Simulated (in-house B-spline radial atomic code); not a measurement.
# Cs⁵²⁺: excited configurations in jj coupling

How much energy does it take to promote electrons of Cs⁵²⁺ to other shells? Each configuration is solved by itself and compared with the reference.

Program: in-house B-spline radial atomic code version 1. Level of theory: Dirac-Hartree-Fock, average of configuration, Fermi nucleus, basis-set limit. These are calculated values, not measurements, unless marked.

## 1. Starting point

* element: caesium (Z = 55)
* charge: +52
* electrons: 3
* configuration: 1s2 2s1
* Hamiltonian: Dirac-Coulomb
* nucleus: Fermi, rms radius 4.804 fm

The run's settings:

```ini
Z = 55
electrons = 3.0
configuration = 1s2 2s1
hamiltonian = dirac
method = hf
spin_polarised = False
nucleus = fermi
rms_radius = 4.8041
mass_number = 133
atomic_mass = 132.905451958
speed_of_light = 137.035999084
```

From the earlier run of the reference: total energy -3496.592001 hartree. Levels, eight at most:

```tsv
orbital	occupation	energy (eV)	<r> (bohr)
1s1/2	2	-41654.6	0.02595
2s1/2	1	-10221.3	0.1050
```

## 2. Run with 1s2 6f-1

In configurations, a minus sign after the shell means j = l − 1/2 and a plus sign j = l + 1/2; the count of electrons follows.

Settings: those of step 1 with these lines changed.

```diff
@@ -2,3 +2,3 @@
 electrons = 3.0
-configuration = 1s2 2s1
+configuration = 1s2 6f-1
 hamiltonian = dirac
```

Main fields of the result record, rounded:

```text
status: converged
iterations: 6
energy [hartree]: {"total": -3160.18618345, "kinetic": 3444.43209351, "nuclear": -6643.98242206, "coulomb": 75.7529536677, "exact_exchange": -36.3888085683}
breit [hartree]: {"gaunt": 2.29064, "retardation": -2.571918e-06, "frequency_dependence": 1.377485e-06}
qed [hartree]: {"self_energy": 3.941969, "uehling": -0.5751546, "wichmann_kroll": 0.01404671}
recoil [hartree]: 0.01304397
total_with_corrections [hartree]: -3154.5016393
orbitals [hartree, bohr; first row names the columns]:
  - ["name", "occ", "eps", "<r>"]
  - ["1s1/2", 2.0, -1540.8018, 0.025938]
  - ["6f5/2", 1.0, -39.218387, 0.89947]
sum_r [bohr^k]: {"-1": 120.804, "1": 0.9513407, "2": 0.9190855}
energy_minus_base [hartree]: 336.405818
energy_minus_base_with_corrections [hartree]: 335.93652
```

Run time: 0.14 s. Hardware: 1 thread, shared host.

energy_minus_base is the energy less that of the reference run.

## 3. Configuration 1s2 2p+1

Settings: those of step 2 with these lines changed.

```diff
@@ -2,3 +2,3 @@
 electrons = 3.0
-configuration = 1s2 6f-1
+configuration = 1s2 2p+1
 hamiltonian = dirac
```

Result record:

```text
status: converged
iterations: 6
energy [hartree]: {"total": -3476.97649022, "kinetic": 3767.50556805, "nuclear": -7306.48237208, "coulomb": 99.2090757404, "exact_exchange": -37.2087619361}
breit [hartree]: {"gaunt": 2.557844, "retardation": -0.07844553, "frequency_dependence": -0.01744313}
qed [hartree]: {"self_energy": 3.966026, "uehling": -0.5747905, "wichmann_kroll": 0.01404127}
recoil [hartree]: 0.01340513
total_with_corrections [hartree]: -3471.0958521
orbitals [hartree, bohr; first row names the columns]:
  - ["name", "occ", "eps", "<r>"]
  - ["1s1/2", 2.0, -1529.483, 0.025959]
  - ["2p3/2", 1.0, -356.01022, 0.092395]
sum_r [bohr^k]: {"-1": 132.8495, "1": 0.1443131, "2": 0.01210451}
energy_minus_base [hartree]: 19.6155109
energy_minus_base_with_corrections [hartree]: 19.3423072
```

It took 0.16 s on 1 thread, shared host.

## 4. 1s2 3p-1

Settings: those of step 3 with these lines changed.

```diff
@@ -2,3 +2,3 @@
 electrons = 3.0
-configuration = 1s2 2p+1
+configuration = 1s2 3p-1
 hamiltonian = dirac
```

Result record:

```text
status: converged
iterations: 6
energy [hartree]: {"total": -3283.94399442, "kinetic": 3581.77718649, "nuclear": -6914.31163233, "coulomb": 85.2073326404, "exact_exchange": -36.6168812214}
breit [hartree]: {"gaunt": 2.432898, "retardation": -0.02128337, "frequency_dependence": 0.0005568937}
qed [hartree]: {"self_energy": 3.944231, "uehling": -0.5755892, "wichmann_kroll": 0.01405968}
recoil [hartree]: 0.01329703
total_with_corrections [hartree]: -3278.13582392
orbitals [hartree, bohr; first row names the columns]:
  - ["name", "occ", "eps", "<r>"]
  - ["1s1/2", 2.0, -1536.1886, 0.025944]
  - ["3p1/2", 1.0, -162.97633, 0.22403]
sum_r [bohr^k]: {"-1": 125.7191, "1": 0.2759218, "2": 0.05996293}
energy_minus_base [hartree]: 212.648007
energy_minus_base_with_corrections [hartree]: 212.302335
```

It took 0.12 s on 1 thread, shared host.

## 5. Run with 1s2 4s1

Settings: those of step 4 with these lines changed.

```diff
@@ -2,3 +2,3 @@
 electrons = 3.0
-configuration = 1s2 3p-1
+configuration = 1s2 4s1
 hamiltonian = dirac
```

Result record:

```text
status: converged
iterations: 6
energy [hartree]: {"total": -3212.38585615, "kinetic": 3502.69762374, "nuclear": -6757.81231096, "coulomb": 79.2581918951, "exact_exchange": -36.5293608297}
breit [hartree]: {"gaunt": 2.319833, "retardation": -0.003822099, "frequency_dependence": 0.0003111975}
qed [hartree]: {"self_energy": 3.97813, "uehling": -0.5798305, "wichmann_kroll": 0.01415926}
recoil [hartree]: 0.01325943
total_with_corrections [hartree]: -3206.6438157
orbitals [hartree, bohr; first row names the columns]:
  - ["name", "occ", "eps", "<r>"]
  - ["1s1/2", 2.0, -1539.1195, 0.025939]
  - ["4s1/2", 1.0, -91.418063, 0.43385]
sum_r [bohr^k]: {"-1": 122.8737, "1": 0.4857247, "2": 0.214058}
energy_minus_base [hartree]: 284.206145
energy_minus_base_with_corrections [hartree]: 283.794344
```

Wall time 0.09 s (1 thread, shared host).

## 6. Run with 1s2 4d-1

Settings: those of step 5 with these lines changed.

```diff
@@ -2,3 +2,3 @@
 electrons = 3.0
-configuration = 1s2 4s1
+configuration = 1s2 4d-1
 hamiltonian = dirac
```

Result record:

```text
status: converged
iterations: 6
energy [hartree]: {"total": -3209.80679785, "kinetic": 3495.7759825, "nuclear": -6748.74665455, "coulomb": 79.5576858467, "exact_exchange": -36.3938116456}
breit [hartree]: {"gaunt": 2.293467, "retardation": -0.0003760478, "frequency_dependence": 0.0002194396}
qed [hartree]: {"self_energy": 3.941818, "uehling": -0.5751482, "wichmann_kroll": 0.01404658}
recoil [hartree]: 0.01324878
total_with_corrections [hartree]: -3204.11952182
orbitals [hartree, bohr; first row names the columns]:
  - ["name", "occ", "eps", "<r>"]
  - ["1s1/2", 2.0, -1538.902, 0.025938]
  - ["4d3/2", 1.0, -88.839002, 0.38994]
sum_r [bohr^k]: {"-1": 122.7088, "1": 0.4418152, "2": 0.17597}
energy_minus_base [hartree]: 286.785203
energy_minus_base_with_corrections [hartree]: 286.318637
```

It took 0.12 s on 1 thread, shared host.

## 7. The excitation energies

| net move | configuration | energy above the reference (eV) | with Breit, QED, recoil (eV) | largest <r> (bohr) |
| --- | --- | --- | --- | --- |
| 2s → 2p3/2 | 1s2 2p+1 | 533.77 | 526.33 | 0.0924 |
| 2s → 3p1/2 | 1s2 3p-1 | 5786.45 | 5777.04 | 0.224 |
| 2s → 4s | 1s2 4s1 | 7733.64 | 7722.44 | 0.434 |
| 2s → 4d3/2 | 1s2 4d-1 | 7803.82 | 7791.13 | 0.390 |
| 2s → 6f5/2 | 1s2 6f-1 | 9154.07 | 9141.30 | 0.899 |

**Reading.** The energies run from 533.77 eV (2s → 2p3/2) to 9154.07 eV (2s → 6f5/2). These are averages over configurations, without correlation, not spectroscopic levels.
